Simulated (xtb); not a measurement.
# GFN1-xTB run of K2 (SMILES [K][K])

Aim: the energy change on altering one bond length of K2 at GFN1-xTB, from 2 runs. 

The calculation is run with xtb 6.7.1.

5 further runs of the same task are left out: 5 set aside as unsound or not needed.

## (1) The molecule

The species is K2 (2 atoms), meant as a singlet with charge 0. SMILES: `[K][K]`. The shape comes from GFN2-xTB, which is rough for such elements, and wasn't checked as a minimum.

Bond lengths: K1–K2 3.390 Å.

## (2) Energy and forces at GFN1-xTB

Input file in.coord:

```
$coord angs
     0.0000000     0.0000000     0.0000000  K
     0.0000000     0.0000000     3.3905000  K
$end
```

Launch:

```bash
$ xtb in.coord --uhf 0 --gfn 1 --grad | tee run.log
```

Output, cut to the lines that bear on the results:

```text
* xtb version 6.7.1
[...]
          :  # basis functions                   8          :
[...]
          :  # electrons                         2          :
[...]
          :  Hamiltonian                  GFN1-xTB          :
[...]
          :  net charge                          0          :
          :  unpaired electrons                  0          :
[...]
   *** convergence criteria satisfied after 5 iterations ***
[...]
         ::                     SUMMARY                     ::
         :::::::::::::::::::::::::::::::::::::::::::::::::::::
         :: total energy              -0.672311693620 Eh    ::
         :: gradient norm              0.017502765205 Eh/a0 ::
         :: HOMO-LUMO gap              2.760411529095 eV    ::
         ::.................................................::
         :: SCC energy                -0.677552779072 Eh    ::
         :: -> electrostatic           0.001275331577 Eh    ::
         :: repulsion energy           0.005430918451 Eh    ::
         :: dispersion energy         -0.000189832999 Eh    ::
         :: halogen bond corr.         0.000000000000 Eh    ::
         :: add. restraining           0.000000000000 Eh    ::
         :: total charge              -0.000000000000 e     ::
         :::::::::::::::::::::::::::::::::::::::::::::::::::::
[...]
         1        2.0000           -0.3514800              -9.5643 (HOMO)
         2                         -0.2500367              -6.8038 (LUMO)
[...]
     #   Z sym  total        # sym  WBO       # sym  WBO       # sym  WBO
 ---------------------------------------------------------------------------
     1  19 K    1.000 --     2 K    1.000
     2  19 K    1.000 --     1 K    1.000
 ---------------------------------------------------------------------------
[...]
          | TOTAL ENERGY               -0.672311693620 Eh   |
          | GRADIENT NORM               0.017502765205 Eh/α |
          | HOMO-LUMO GAP               2.760411529095 eV   |
           -------------------------------------------------
[...]
```

Standard error:

```text
normal termination of xtb
```

It took 0.03 s on 1 thread of Intel Xeon 6975P-C (Granite Rapids), shared host.

## (3) The distorted shape at the same level

Input file input.xyz:

```xyz
2
K2
K      0.00000000     0.00000000    -0.50860000
K      0.00000000     0.00000000     3.39050000
```

Launch:

```bash
$ xtb input.xyz -u 0 --gfn 1 --grad > xtb.out
```

Output, cut to the lines that bear on the results:

```text
* xtb version 6.7.1
[...]
          :  # basis functions                   8          :
[...]
          :  # electrons                         2          :
[...]
          :  Hamiltonian                  GFN1-xTB          :
[...]
          :  net charge                          0          :
          :  unpaired electrons                  0          :
[...]
   *** convergence criteria satisfied after 5 iterations ***
[...]
         ::                     SUMMARY                     ::
         :::::::::::::::::::::::::::::::::::::::::::::::::::::
         :: total energy              -0.674732857225 Eh    ::
         :: gradient norm              0.005112535450 Eh/a0 ::
         :: HOMO-LUMO gap              3.050437301763 eV    ::
         ::.................................................::
         :: SCC energy                -0.675062930553 Eh    ::
         :: -> electrostatic           0.001896910464 Eh    ::
         :: repulsion energy           0.000523366072 Eh    ::
         :: dispersion energy         -0.000193292745 Eh    ::
         :: halogen bond corr.         0.000000000000 Eh    ::
         :: add. restraining           0.000000000000 Eh    ::
         :: total charge              -0.000000000000 e     ::
         :::::::::::::::::::::::::::::::::::::::::::::::::::::
[...]
         1        2.0000           -0.3526307              -9.5956 (HOMO)
         2                         -0.2405292              -6.5451 (LUMO)
[...]
     #   Z sym  total        # sym  WBO       # sym  WBO       # sym  WBO
 ---------------------------------------------------------------------------
     1  19 K    1.000 --     2 K    1.000
     2  19 K    1.000 --     1 K    1.000
 ---------------------------------------------------------------------------
[...]
          | TOTAL ENERGY               -0.674732857225 Eh   |
          | GRADIENT NORM               0.005112535450 Eh/α |
          | HOMO-LUMO GAP               3.050437301763 eV   |
           -------------------------------------------------
[...]
```

Standard error:

```text
normal termination of xtb
```

Wall time 0.026 s (1 thread of Intel Xeon 6975P-C (Granite Rapids), shared host).

## (4) What came out

Level: GFN1-xTB.

```
                                                         quantity         value
                                        first shape: total energy   -0.67231 Eh
                                       first shape: dipole moment        0.00 D
                                         first shape: HOMO energy      -9.56 eV
                                         first shape: LUMO energy      -6.80 eV
                                       first shape: HOMO–LUMO gap       2.76 eV
                                   first shape: dispersion energy  -0.50 kJ/mol
                            first shape: largest force on an atom    0.636 eV/Å
                                    distorted shape: total energy   -0.67473 Eh
                                   distorted shape: dipole moment        0.00 D
                                     distorted shape: HOMO energy      -9.60 eV
                                     distorted shape: LUMO energy      -6.55 eV
                                   distorted shape: HOMO–LUMO gap       3.05 eV
                               distorted shape: dispersion energy  -0.51 kJ/mol
                        distorted shape: largest force on an atom    0.186 eV/Å
energy change with the K1–K2 bond stretched from 3.390 to 3.899 Å     -0.066 eV
```

With the K1–K2 bond stretched from 3.390 to 3.899 Å the energy falls by 0.07 eV (6.4 kJ/mol). The first shape isn't relaxed at this level, so the change isn't measured from a minimum. The largest force (first shape) is 0.64 eV/Å: the shape isn't a stationary point for this species at this level.
